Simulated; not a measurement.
# BaBr2: the cost of one run

Method: DFT PBE+D3(BJ), scalar-relativistic, plane waves, PAW.

1 further run of the same task is left out (it didn't finish). Runs told in other sessions of the task aren't counted.

## 1. Starting point

It takes space group I4/mmm (No. 139, tetragonal). Conventional cell: a = 4.241 Å, b = 4.241 Å, c = 10.487 Å, α = 90.00°, β = 90.00°, γ = 90.00°. Ba (site symmetry 4/mmm) has 10 Br at 3.42 to 3.59 Å in its first shell of neighbours. Around Br (site symmetry 4mm) lie 5 Br at 3.30 to 3.57 Å and 5 Ba at 3.42 to 3.59 Å.

Structure file:

```cif
data_structure
_symmetry_space_group_name_H-M 'I4/mmm'
_symmetry_Int_Tables_number 139
_cell_length_a 4.2415
_cell_length_b 4.2415
_cell_length_c 10.4872
_cell_angle_alpha 90.000
_cell_angle_beta 90.000
_cell_angle_gamma 90.000
_cell_volume 188.67
loop_
_atom_site_label
_atom_site_type_symbol
_atom_site_symmetry_multiplicity
_atom_site_Wyckoff_symbol
_atom_site_fract_x
_atom_site_fract_y
_atom_site_fract_z
_atom_site_occupancy
Ba1 Ba 2 a 0.00000 0.00000 0.00000 1
Br1 Br 4 e 0.50000 0.50000 0.15736 1
```

The cell was relaxed beforehand at this level, from a generated guess; it needn't be the stable form of this composition. At a tolerance of 0.02 Å it has space group I4/mmm (No. 139); it has 31.44 Å³/atom, an uncorrected energy of -2.14 eV/atom over the elements.

## 2. Electronic structure at the relaxed geometry

File input.yaml:

```yaml
crystal:
  lattice:
    - [-2.120735663, 2.120735663, 5.2436091868]
    - [2.120735663, -2.120735663, 5.2436091868]
    - [2.120735663, 2.120735663, -5.2436091868]
  atoms:
    - { symbol: Ba, position: [0.0, 0.0, 0.0] }
    - { symbol: Br, position: [0.6573623935, 0.6573623935, 0.0] }
    - { symbol: Br, position: [0.3426376065, 0.3426376065, 0.0] }
basis:
  ecutwfc: 420
kpoints:
  mp_grid: { grid: [10, 10, 10] }
  band_path:
    path:
      - [[0.0, 0.0, 0.0], [0.0, 0.0, 0.5], [0.25, 0.25, 0.25], [0.0, 0.5, 0.0], [0.0, 0.0, 0.0], [0.5, 0.5, -0.5], [0.29089333, 0.70910667, -0.29089333]]
      - [[-0.29089333, 0.29089333, 0.29089333], [0.0, 0.0, 0.0]]
      - [[0.0, 0.0, 0.5], [-0.08178666, 0.08178666, 0.5]]
      - [[0.5, 0.5, -0.08178666], [0.5, 0.5, -0.5]]
    npoints: 14
hamiltonian:
  xc: pbe
  dispersion: d3bj
scf:
  occupations: { method: gaussian, width: 0.02 }
  n_extra_bands: 7
output:
  forces: true
  stress: true
  eigenvalues: true
  populations: true
  dos: { projected: true, de: 0.02, nscf_kmesh: { grid: [15, 15, 15] } }
  bader: true
  write_density: true
  write_potential: true
  elf: true
  volumetric_format: npy
```

Run with:

```
dft run input.yaml --threads 1 --pin off --max-ram 2560MiB --backend cpu --events-out ev --progress --plain --runs-dir out
```

**Question.** How long does this run take on 1 thread of AMD EPYC (Zen 3), shared host, and how much memory does it need?

About 93 s, with a peak of 0.62 GiB.
